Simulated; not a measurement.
# CH3ClTe: rigid scan of one bond angle, by script

A script is to give a rigid scan of one bond angle; the system is CH3ClTe. SMILES: ClC[TeH].

Computed with an electronic-structure code, driven from Python. Level of theory: PBE/def2-SVP.

## (1) The structure

Bond lengths: Cl1–C2 1.721 Å, C2–Te3 2.127 Å, C2–H4 1.122 Å, C2–H5 1.120 Å, Te3–H6 1.764 Å. Angles: Cl1–C2–Te3 109.1°, Cl1–C2–H4 112.1°, Cl1–C2–H5 110.2°, Te3–C2–H4 109.1°, Te3–C2–H5 110.5°, H4–C2–H5 105.8°, C2–Te3–H6 90.0°.

The script holds or builds the structure itself.

## (2) The script

bend.py reads:

```python
'''Bending curve of CH3ClTe.'''

import dft as az
from ase import Atoms

SETTINGS = {
    'basis': 'def2-SVP',
    'xc': 'pbe',
    'force_tol': 0.02,
}

atoms = Atoms(['Cl', 'C', 'Te', 'H', 'H', 'H'], positions=[
    [-1.9219, 0.0239, -0.8758],
    [-0.256, -0.0982, -0.4615],
    [-0.0057, 0.4431, 1.5802],
    [0.1427, -1.1353, -0.6188],
    [0.3564, 0.5678, -1.1213],
    [1.7265, 0.1348, 1.451],
])

# relax first, so that the scan starts from a minimum
first = (
    az.Crystal.molecule_from_ase(atoms).calculation()
    .basis(gaussian=SETTINGS['basis'])
    .functional(SETTINGS['xc'])
    .relax(force_tolerance=SETTINGS['force_tol'], max_steps=80)  # relax until the tolerances are met
)
atoms.positions = first.run(threads=1).report['positions_ang']

rows = []
for angle in [85, 95, 105, 115, 125, 140, 160]:
    bent = atoms.copy()
    bent.set_angle(1, 2, 5, angle, indices=[5])
    model = (
        az.Crystal.molecule_from_ase(bent).calculation()
        .basis(gaussian=SETTINGS['basis'])  # the orbital basis, by name
        .functional(SETTINGS['xc'])
    )
    rows.append((angle, model.run(threads=1).report['free_energy_ev']))
floor = min(e for _, e in rows)
for angle, e in rows:
    print(f'angle C1-Te2-H5 = {angle:3d} deg   {1000 * (e - floor):9.1f} meV')
```

## (3) The input behind the calls

The engine receives this input (first run):

```yaml
crystal:
  periodic: [false, false, false]
  atoms:
    - { symbol: Cl, position_ang: [-1.9219, 0.0239, -0.8758] }
    - { symbol: C, position_ang: [-0.256, -0.0982, -0.4615] }
    - { symbol: Te, position_ang: [-0.0057, 0.4431, 1.5802] }
    - { symbol: H, position_ang: [0.1427, -1.1353, -0.6188] }
    - { symbol: H, position_ang: [0.3564, 0.5678, -1.1213] }
    - { symbol: H, position_ang: [1.7265, 0.1348, 1.451] }
basis:
  gaussian:
    orbitals: def2-SVP
hamiltonian:
  xc: pbe
relax:
  f_tol: 0.02
  max_steps: 80
```

## (4) Launch

The run is started by

```
$ python bend.py
```

Log:

```text
angle C1-Te2-H5 =  85 deg        28.4 meV
angle C1-Te2-H5 =  95 deg         0.0 meV
angle C1-Te2-H5 = 105 deg        84.8 meV
angle C1-Te2-H5 = 115 deg       271.7 meV
angle C1-Te2-H5 = 125 deg       552.7 meV
angle C1-Te2-H5 = 140 deg      1135.9 meV
angle C1-Te2-H5 = 160 deg      2177.2 meV
```

Run time: 22 s. Hardware: 1 thread of Arm Neoverse V2, shared host; peak memory 0.21 GiB.

Lines on the test bed's own set-up are left out of the output.

A comment line of the script is reworded here; the code is as run.

## (5) How the relaxation of run 0 went

The steps of the relaxation:

```
step  E - E(step 1) (eV)  largest force component (eV/Å)
   1              0.0000                          1.7861
   2             -0.0689                          1.3854
   3             -0.0909                          0.6991
   4             -0.1479                          0.1455
   5             -0.1486                          0.0181
```

Step 1 is the start.

Before: Bond lengths: Cl1–C2 1.721 Å, C2–Te3 2.127 Å, C2–H4 1.122 Å, C2–H5 1.120 Å, Te3–H6 1.764 Å. Angles: Cl1–C2–Te3 109.1°, Cl1–C2–H4 112.1°, Cl1–C2–H5 110.2°, Te3–C2–H4 109.1°, Te3–C2–H5 110.5°, H4–C2–H5 105.8°, C2–Te3–H6 90.0°.

After: Bond lengths: Cl1–C2 1.784 Å, C2–Te3 2.201 Å, C2–H4 1.104 Å, C2–H5 1.104 Å, Te3–H6 1.686 Å. Angles: Cl1–C2–Te3 109.1°, Cl1–C2–H4 108.9°, Cl1–C2–H5 108.8°, Te3–C2–H4 109.4°, Te3–C2–H5 109.5°, H4–C2–H5 111.1°, C2–Te3–H6 92.5°.

Run 0 is this relaxation; the runs after it count from 1.

## (6) The runs side by side

One row for each of the 7 runs:

```csv
run,energy from run 2 (eV),SCF cycles,CPU time (s)
1,0.0284,17,1.4
2,0.0000,15,1.3
3,0.0848,15,1.3
4,0.2717,15,1.3
5,0.5527,17,1.4
6,1.1359,17,1.4
7,2.1772,24,1.6
```

## (7) Outcome

```
                    quantity                    value
               runs compared                        7
angle C1-Te2-H5 (as printed)  160 deg      2177.2 meV
```

**Reading.** All 7 runs converged (15 to 24 cycles). Run 0: After 4 moves the largest shift is 0.085 Å, of atom 6 (H). Reading the output:
- The scan is rigid, and the energies are electronic, in a modest basis. The zero is the lowest point of the grid, which needn't be the minimum.
- def2 sets replace the cores of elements past krypton by effective core potentials.
